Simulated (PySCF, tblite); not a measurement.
**C₅H₁₃BGeS: geometry, infrared bands and NMR shifts**

Aim: predict the infrared bands and NMR shifts of C₅H₁₃BGeS (`B[CH2][GeH2][S]CC1CC1`).

Computed with tblite 0.8.0 and PySCF 2.14.0, with density-fitted response routines of our own, on a single molecule in the gas phase. Atoms count from 0, in the outputs and in this text.

### Step 1. The starting structure

21 atoms, charge 0, multiplicity 1; geometry from: force field or distance geometry start.

Bonds of the start (Å): B0–C1 1.57, C1–Ge2 1.97, Ge2–S3 2.20, S3–C4 1.81, C4–C5 1.51, C5–C6 1.54, C6–C7 1.51, C7–C5 1.52, B0–H8 1.18, B0–H9 1.19, C1–H10 1.13, C1–H11 1.11, Ge2–H12 1.54, Ge2–H13 1.56, C4–H14 1.12, C4–H15 1.11, C5–H16 1.11, C6–H17 1.12, C6–H18 1.10, C7–H19 1.10, C7–H20 1.12.

### Step 2. Relaxing the molecule with GFN2-xTB

The job: settings as JSON, then the geometry in Å.

```
{"job": {"kind": "relax", "xc": "GFN2-xTB", "basis": "xTB"}, "charge": 0, "multiplicity": 1}
B     -4.187900     0.897600    -0.097600
C     -3.364200    -0.438500    -0.143000
Ge    -1.500900     0.073200     0.235900
S     -0.223600    -1.667500    -0.177500
C      1.471300    -1.386000     0.401300
C      2.065100    -0.293600    -0.454300
C      3.509800     0.022500    -0.042100
C      2.422800     1.052500     0.149900
H     -3.770100     1.799600    -0.730600
H     -4.757500     1.163200     0.914700
H     -3.731600    -1.150500     0.660500
H     -3.446200    -0.952400    -1.118800
H     -1.430000     0.568900     1.694200
H     -1.201600     1.264800    -0.717700
H      2.023300    -2.340300     0.200100
H      1.491500    -1.185800     1.491800
H      1.858700    -0.290700    -1.548500
H      4.164700     0.092500    -0.946200
H      3.891600    -0.423400     0.893200
H      2.152900     1.288500     1.187500
H      2.552900     1.922300    -0.543900
```

Command:

```bash
> OMP_NUM_THREADS=1 python probes_run.py task.json out
```

This one command runs all jobs of the session in turn.

What it wrote:

```text
step      E/eV     max force
  0    -644.73863    1.606
  1    -644.97940    1.159
  2    -645.16278    0.761
  3    -645.21506    0.660
  4    -645.27294    0.456
  5    -645.30396    0.379
  6    -645.32666    0.350
  7    -645.34103    0.336
  8    -645.35599    0.247
  9    -645.36905    0.261
 10    -645.38018    0.190
 11    -645.38869    0.192
 12    -645.39687    0.195
 13    -645.40586    0.235
 14    -645.41521    0.248
 15    -645.42324    0.213
 16    -645.42907    0.169
 17    -645.43346    0.170
 18    -645.43749    0.207
 19    -645.44216    0.214
 20    -645.44772    0.147
 21    -645.45293    0.151
 22    -645.45656    0.133
 23    -645.45930    0.164
 24    -645.46198    0.141
 25    -645.46430    0.102
 26    -645.46598    0.082
 27    -645.46718    0.075
 28    -645.46835    0.096
 29    -645.46984    0.129
 30    -645.47146    0.116
 31    -645.47270    0.080
 32    -645.47348    0.068
 33    -645.47411    0.057
 34    -645.47486    0.082
 35    -645.47572    0.096
 36    -645.47647    0.075
 37    -645.47703    0.058
 38    -645.47756    0.054
 39    -645.47823    0.059
 40    -645.47904    0.071
 41    -645.47983    0.063
 42    -645.48051    0.057
 43    -645.48115    0.066
 44    -645.48185    0.062
 45    -645.48260    0.058
 46    -645.48331    0.064
 47    -645.48397    0.057
 48    -645.48471    0.061
 49    -645.48557    0.080
 50    -645.48644    0.068
 51    -645.48719    0.069
 52    -645.48784    0.064
 53    -645.48858    0.077
 54    -645.48959    0.103
 55    -645.49075    0.090
 56    -645.49188    0.081
 57    -645.49295    0.094
 58    -645.49389    0.074
 59    -645.49467    0.066
 60    -645.49526    0.061
 61    -645.49581    0.058
 62    -645.49644    0.061
 63    -645.49718    0.073
 64    -645.49797    0.062
 65    -645.49868    0.052
 66    -645.49922    0.048
 67    -645.49976    0.061
 68    -645.50034    0.076
 69    -645.50095    0.058
 70    -645.50150    0.045
 71    -645.50200    0.046
 72    -645.50253    0.057
 73    -645.50316    0.065
 74    -645.50386    0.068
 75    -645.50449    0.064
 76    -645.50493    0.044
 77    -645.50527    0.042
 78    -645.50561    0.036
 79    -645.50605    0.049
 80    -645.50647    0.045
 81    -645.50680    0.039
 82    -645.50699    0.034
 83    -645.50712    0.033
 84    -645.50726    0.032
 85    -645.50747    0.038
 86    -645.50775    0.045
 87    -645.50806    0.041
 88    -645.50833    0.042
 89    -645.50856    0.031
 90    -645.50879    0.032
 91    -645.50904    0.034
 92    -645.50925    0.044
 93    -645.50943    0.037
 94    -645.50960    0.026
 95    -645.50978    0.027
 96    -645.50995    0.031
 97    -645.51008    0.032
 98    -645.51017    0.020
 99    -645.51025    0.021
100    -645.51034    0.024
101    -645.51043    0.034
102    -645.51052    0.030
103    -645.51059    0.015
104    -645.51065    0.015
105    -645.51069    0.015
106    -645.51074    0.016
107    -645.51081    0.022
108    -645.51087    0.023
109    -645.51094    0.021
110    -645.51099    0.015
111    -645.51104    0.017
112    -645.51110    0.022
113    -645.51116    0.024
114    -645.51124    0.023
115    -645.51133    0.021
116    -645.51139    0.017
117    -645.51144    0.018
118    -645.51151    0.024
119    -645.51161    0.030
120    -645.51176    0.033
121    -645.51194    0.029
122    -645.51210    0.030
123    -645.51227    0.032
124    -645.51248    0.036
125    -645.51275    0.046
126    -645.51303    0.039
127    -645.51323    0.026
128    -645.51336    0.024
129    -645.51345    0.035
130    -645.51355    0.029
131    -645.51364    0.015
132    -645.51371    0.013
133    -645.51375    0.014
134    -645.51378    0.014
135    -645.51382    0.013
136    -645.51387    0.013
137    -645.51391    0.014
138    -645.51394    0.013
139    -645.51396    0.011
140    -645.51398    0.009
```

Along the way: (not every step is listed)

| step | energy from step 0 (eV) | largest force (eV/Å) |
| --- | --- | --- |
| 0 | 0.0000 | 1.6064 |
| 1 | -0.2408 | 1.1589 |
| 2 | -0.4242 | 0.7611 |
| 3 | -0.4764 | 0.6603 |
| 4 | -0.5343 | 0.4561 |
| 5 | -0.5653 | 0.3788 |
| 6 | -0.5880 | 0.3502 |
| 7 | -0.6024 | 0.3356 |
| 8 | -0.6174 | 0.2473 |
| 20 | -0.7091 | 0.1475 |
| 32 | -0.7349 | 0.0680 |
| 44 | -0.7432 | 0.0618 |
| 56 | -0.7533 | 0.0812 |
| 68 | -0.7617 | 0.0757 |
| 80 | -0.7678 | 0.0454 |
| 92 | -0.7706 | 0.0444 |
| 104 | -0.7720 | 0.0148 |
| 116 | -0.7728 | 0.0167 |
| 128 | -0.7747 | 0.0244 |
| 135 | -0.7752 | 0.0126 |
| 136 | -0.7752 | 0.0132 |
| 137 | -0.7753 | 0.0145 |
| 138 | -0.7753 | 0.0135 |
| 139 | -0.7753 | 0.0112 |
| 140 | -0.7754 | 0.0093 |

Close pairs (by a distance rule), those that changed most:

| bond | before (Å) | after (Å) | change (Å) |
| --- | --- | --- | --- |
| C1–H10 | 1.135 | 1.091 | -0.044 |
| C7–H20 | 1.120 | 1.079 | -0.041 |
| C6–H17 | 1.119 | 1.079 | -0.040 |
| Ge2–H13 | 1.555 | 1.518 | -0.037 |
| C5–C6 | 1.535 | 1.500 | -0.035 |
| C5–H16 | 1.114 | 1.083 | -0.030 |
| C4–H14 | 1.121 | 1.091 | -0.030 |
| C1–Ge2 | 1.969 | 1.995 | +0.026 |

The end geometry stands in the next job.

### Step 3. Infrared spectrum with GFN2-xTB

The job: settings as JSON, then the geometry in Å.

```
{"job": {"kind": "ir", "xc": "GFN2-xTB", "basis": "xTB"}, "charge": 0, "multiplicity": 1}
B     -4.015525     1.015744     0.167282
C     -3.286574    -0.321992    -0.102748
Ge    -1.337634     0.048021     0.112584
S     -0.238357    -1.803413    -0.438615
C      1.414550    -1.482787     0.292743
C      2.195994    -0.455634    -0.472338
C      3.384467     0.187692     0.179046
C      2.140974     0.986195    -0.065832
H     -4.211088     1.765887    -0.708747
H     -4.322958     1.310461     1.256843
H     -3.513061    -1.124097     0.600697
H     -3.400975    -0.711107    -1.115136
H     -0.961550     0.399555     1.546282
H     -0.872272     1.222780    -0.729164
H      1.909742    -2.454062     0.260052
H      1.277754    -1.184424     1.332595
H      2.263275    -0.671944    -1.531659
H      4.255641     0.389015    -0.424654
H      3.615019    -0.091189     1.195946
H      1.536955     1.252092     0.791700
H      2.156703     1.740150    -0.837944
```

What it wrote:

```text
mode    cm-1     km/mol
  1      32.7      0.10
  2      47.3      2.34
  3      56.1      0.54
  4      70.9      0.25
  5      96.9      3.05
  6     160.5      0.95
  7     173.7      0.41
  8     199.6      3.24
  9     219.5      0.45
 10     343.7      0.27
 11     380.8     25.97
 12     396.0     15.15
 13     408.2     38.74
 14     534.8     43.87
 15     585.1      5.73
 16     665.3    333.60
 17     676.0     16.07
 18     709.8      3.17
 19     801.1      0.22
 20     825.2     52.40
 21     827.2     92.58
 22     836.3    228.56
 23     873.4     48.65
 24     875.0     21.02
 25     878.8      4.52
 26     983.2     12.13
 27    1012.3     33.55
 28    1017.1      8.02
 29    1057.7    148.32
 30    1059.3     58.60
 31    1066.4      9.37
 32    1069.0      2.62
 33    1095.7      1.58
 34    1115.3      0.73
 35    1153.5      0.32
 36    1193.1      0.22
 37    1212.8    140.93
 38    1229.2     14.27
 39    1251.3      1.57
 40    1381.9      0.99
 41    1432.8      0.68
 42    1437.4      1.74
 43    1442.0      1.69
 44    1487.9      0.85
 45    1815.4    255.50
 46    1887.3    506.77
 47    2633.2    135.02
 48    2664.5    141.57
 49    2960.5     37.57
 50    2964.5     18.55
 51    2966.4     16.46
 52    2981.0     10.49
 53    3049.5     11.60
 54    3057.7     34.68
 55    3091.4      5.64
 56    3093.9     25.92
 57    3109.9     48.89
```

Hardware: 1 thread of Intel Xeon at 2.50GHz, shared host.

Which atoms move in the most intense modes:

| cm⁻¹ | km/mol | atoms |
| --- | --- | --- |
| 665 | 333.6 | H13 46 %, H12 44 % |
| 836 | 228.6 | H12 42 %, H13 40 % |
| 1058 | 148.3 | H10 64 %, C1 14 % |
| 1213 | 140.9 | H8 36 %, H9 35 %, B0 24 % |
| 1815 | 255.5 | H12 73 %, H13 26 % |
| 1887 | 506.8 | H13 73 %, H12 26 % |
| 2633 | 135.0 | H9 49 %, H8 47 % |
| 2664 | 141.6 | H8 45 %, H9 44 %, B0 11 % |

### Step 4. NMR shieldings: PBE0/pcSseg-1

The job, as its differences from that of step 3:

```diff
@@ -1,2 +1,2 @@
-{"job": {"kind": "ir", "xc": "GFN2-xTB", "basis": "xTB"}, "charge": 0, "multiplicity": 1}
+{"job": {"kind": "nmr", "xc": "PBE0", "basis": "pcSseg-1"}, "charge": 0, "multiplicity": 1}
 B     -4.015525     1.015744     0.167282
```

Method: GIAO PBE0/pcSseg-1 NMR shielding, non-relativistic, gas phase.

What it wrote:

```text
coarse grid: 76952 points
cycle   1  E = -2697.3304312109  dE =  7.829e-02  |g| = 9.543e-01  |ddm| = 4.107e+00
cycle   2  E = -2697.2920890830  dE =  3.834e-02  |g| = 1.025e+00  |ddm| = 1.233e+00
cycle   3  E = -2697.4231626749  dE = -1.311e-01  |g| = 9.271e-02  |ddm| = 7.892e-01
cycle   4  E = -2697.4246937777  dE = -1.531e-03  |g| = 2.591e-02  |ddm| = 1.236e-01
cycle   5  E = -2697.4248885834  dE = -1.948e-04  |g| = 6.221e-03  |ddm| = 3.776e-02
cycle   6  E = -2697.4248973271  dE = -8.744e-06  |g| = 1.868e-03  |ddm| = 6.662e-03
final grid: 161872 points
cycle   7  E = -2697.4248897400  dE =  2.079e-07  |g| = 2.161e-03  |ddm| = 4.114e-03
cycle   8  E = -2697.4248889946  dE =  7.454e-07  |g| = 2.758e-03  |ddm| = 4.224e-03
cycle   9  E = -2697.4248908865  dE = -1.892e-06  |g| = 2.314e-04  |ddm| = 2.467e-03
cycle  10  E = -2697.4248909007  dE = -1.417e-08  |g| = 3.840e-05  |ddm| = 3.010e-04
cycle  11  E = -2697.4248909010  dE = -3.142e-10  |g| = 3.613e-06  |ddm| = 3.462e-05
converged SCF energy = -2697.4248909010

GIAO shielding tensors (ppm)
atom      isotropic    diamagn.    paramagn.     s11        s22        s33       span
  0 B       17.657     190.411    -172.754    -61.066    -21.154    135.192    196.258
  1 C      157.886     254.567     -96.681    107.482    171.082    195.094     87.612
  2 Ge    1420.056    2762.231   -1342.175   1343.482   1383.731   1532.956    189.474
  3 S      616.839    1060.210    -443.371    467.114    527.520    855.882    388.769
  4 C      143.443     250.535    -107.092    122.963    145.812    161.553     38.589
  5 C      168.278     249.401     -81.123    133.660    158.124    213.050     79.391
  6 C      180.480     260.006     -79.527    153.804    175.614    212.021     58.218
  7 C      176.957     247.362     -70.405    146.721    173.692    210.459     63.738
  8 H       24.087      28.540      -4.453     16.527     26.262     29.470     12.943
  9 H       24.100      28.421      -4.322     16.532     26.266     29.502     12.970
 10 H       29.301      30.679      -1.378     25.286     26.690     35.928     10.642
 11 H       29.377      31.312      -1.935     25.101     27.123     35.908     10.807
 12 H       27.021      32.847      -5.826     20.130     23.706     37.227     17.097
 13 H       26.482      33.504      -7.022     18.462     24.188     36.796     18.334
 14 H       28.412      30.680      -2.268     20.999     28.520     35.717     14.718
 15 H       30.113      33.115      -3.003     24.216     31.372     34.749     10.533
 16 H       30.690      32.053      -1.363     24.224     29.055     38.792     14.568
 17 H       31.196      30.673       0.524     25.023     26.624     41.942     16.919
 18 H       31.677      32.047      -0.370     25.439     29.424     40.168     14.729
 19 H       31.647      32.136      -0.489     26.582     29.675     38.684     12.102
 20 H       31.162      30.837       0.326     25.554     27.125     40.808     15.254
```

Run time: 3.3 min. Hardware: 1 thread of Intel Xeon at 2.50GHz, shared host; peak memory 1.1 GiB.

The references, computed at this level on geometries of the same kind, shield at (ppm): 1H TMS 31.72, 13C TMS 186.9, 11B BF3·OEt2 100.1, 33S CS2 504, 73Ge GeMe4 1331. Their shielding less the atom's gives the shift. The references are single molecules in the gas phase. Atoms listed in one row are averaged.

| atoms | environment | σ (ppm) | δ (ppm) |
| --- | --- | --- | --- |
| C4 | sp3 CH2 bonded to S | 143.4 | 43.5 |
| C1 | sp3 CH2 bonded to B and Ge | 157.9 | 29.0 |
| C5 | three-membered-ring carbon | 168.3 | 18.6 |
| C6, C7 | three-membered-ring carbon | 178.7 | 8.2 |
| H8, H9 | hydrogen on a boron bonded to C | 24.09 | 7.62 |
| H12, H13 | hydrogen on a germanium bonded to C, S | 26.75 | 4.97 |
| H14, H15 | hydrogen on an sp3 CH2 bonded to S | 29.26 | 2.45 |
| H10, H11 | hydrogen on an sp3 CH2 bonded to B and Ge | 29.34 | 2.38 |
| H16 | hydrogen on a three-membered-ring carbon | 30.69 | 1.03 |
| H17, H20 | hydrogen on a three-membered-ring carbon | 31.18 | 0.54 |
| H18, H19 | hydrogen on a three-membered-ring carbon | 31.66 | 0.05 |
| B0 | boron bonded to C, 2 H | 17.7 | 82.4 |
| Ge2 | germanium bonded to C, S, 2 H | 1420 | -89 |
| S3 | sulfur bonded to C, Ge | 617 | -113 |

The run also stored atomic charges by several schemes (e):

| atoms | Mulliken | IAO | Hirshfeld | ESP fit |
| --- | --- | --- | --- | --- |
| B0 | 0.18 | 0.03 | 0.13 | 0.30 |
| C1 | -0.63 | -0.62 | -0.21 | -0.39 |
| Ge2 | 0.24 | 0.59 | 0.34 | 0.28 |
| S3 | -0.20 | -0.18 | -0.11 | -0.23 |
| C4 | -0.26 | -0.32 | -0.06 | -0.58 |
| C5 | -0.27 | -0.13 | -0.05 | 0.13 |
| C6, C7 | -0.20 | -0.29 | -0.09 | -0.34 |

Mayer bond orders: B0–C1 1.03, C1–Ge2 0.97, Ge2–S3 1.00, S3–C4 1.01, C4–C5 0.99, C5–C6 0.94, C6–C7 0.97, C7–C5 0.95.

Ring of atoms C5, C6, C7: NICS(0) -43.7, NICS(1) -8.8, NICS(1)zz -21.9 ppm (means of both faces).

In rings of three or four atoms NICS is ruled by the nearby σ bonds, so it says little on aromaticity.

The fields below are evaluated on a grid from the run's orbitals.

Frontier orbitals at PBE0/pcSseg-1, with the share of their density that lies nearest to each atom:

| orbital | energy (eV) | lies on |
| --- | --- | --- |
| HOMO | -6.78 | S3 77 % |
| LUMO | -1.56 | B0 44 %; H8, H9 about 12 % each; Ge2 9 % |

ELF in a plane through or near 7 of the atoms.

Ten even steps from '0' (0.00) to '9' (1.00):
```
0000000000000000000000000000
0000000000000000000000000000
0000000000000000000000000000
0000000000000000000000000000
0000000001200000000000100000
0000000125510004410014520000
0000132256652018830026741000
0001797682174038730013652000
0002898285362034222222031000
0000475165620022735795110000
0000025785520023547779610000
0000002346854353127647410000
0000000014127677424899300000
0000000069747678501899400000
0000000199953899600598200000
0000000199911798600010000000
0000000059600577400000000000
0000000000000121000000000000
0000000000000000000000000000
0000000000000000000000000000
```
The map spans 14.1 Å across and 9.8 Å up, centred on the molecule. Atoms in the plane (x, y in Å): B0 (4.1, 0.7), Ge2 (1.3, -0.1), C4 (-1.5, -1.4), C6 (-3.4, 0.5), C7 (-2.0, 1.2), H10 (3.4, -1.5), H14 (-2.1, -2.3).

log10 of the density (e/Å³) in the same plane.

Ten even steps from ' ' (-4.0) to '@' (2.1):
```
                                                        
                                                        
                  ....                                  
            ....::::::::....  ....      ..........      
          ..::::----==--::::..::::......::::::::....    
      ..::::----==++++==------------::::--====----....  
      ::--======++****++==----======----==++++==--::..  
    ..--==++******####**++====++++++====++****++==::..  
    ..--==****##********====++++**++++++++##**++==::..  
    ..--==++**##******++====++##@@##++********==--::..  
    ..::--==++********++====++##@@%%********++==--::..  
      ..::--==++++******++++++**********##**++--::..    
        ..::--==++**####********++++++******==--::..    
          ..::--++**##**********++====++**++==::..      
            ::--++****++++****++++----======--::..      
            ..::==++++====++++====--::::::::::..        
              ::--====----======--::........            
                ..::::::::----::::..                    
                      ............                      
                                                        
```
The map spans 14.1 Å across and 9.8 Å up, centred on the molecule. Atoms in the plane (x, y in Å): B0 (4.1, 0.7), Ge2 (1.3, -0.1), C4 (-1.5, -1.4), C6 (-3.4, 0.5), C7 (-2.0, 1.2), H10 (3.4, -1.5), H14 (-2.1, -2.3).

On the surface of density 0.002 e/bohr³ the electrostatic potential runs from -0.95 V near S3 to 1.27 V near B0.

### Step 5. Summary of results

```
                                                               quantity                                         value
                              strongest single infrared mode (GFN2-xTB)                         1887 cm⁻¹, 507 km/mol
                                           zero-point energy (GFN2-xTB)                                101.0 kcal/mol
13C shifts against TMS (PBE0/pcSseg-1, means over atoms taken as alike)                     43.5, 29.0, 18.6, 8.2 ppm
 1H shifts against TMS (PBE0/pcSseg-1, means over atoms taken as alike)  7.62, 4.97, 2.45, 2.38, 1.03, 0.54, 0.05 ppm
                            11B shifts against BF3·OEt2 (PBE0/pcSseg-1)                                      82.4 ppm
                              73Ge shifts against GeMe4 (PBE0/pcSseg-1)                                       -89 ppm
                                 33S shifts against CS2 (PBE0/pcSseg-1)                                      -113 ppm
                                  surface potential, least and greatest                            -0.95 V and 1.27 V
```

The optimisation took 140 steps and gained 0.775 eV; among the close pairs (by a distance rule), C1–H10 changed most, from 1.135 to 1.091 Å. No mode is imaginary among the 57: a minimum at this level. The strongest single mode, at 1887 cm⁻¹, moves mainly H13. GFN2-xTB is a fitted tight-binding method: band positions and strengths are rough. Its intensities can rank the bands wrongly. At PBE0/pcSseg-1: The widest tensor belongs to S3: span 389 ppm, with a paramagnetic part of -443 ppm. At PBE0/pcSseg-1, counted by nearest atom on the grid, the HOMO lies on S3 77 %, the LUMO on B0 44 %; H8, H9 about 12 % each. Spin-orbit coupling is left out, which matters for shieldings and couplings at and beside the heavy atoms.
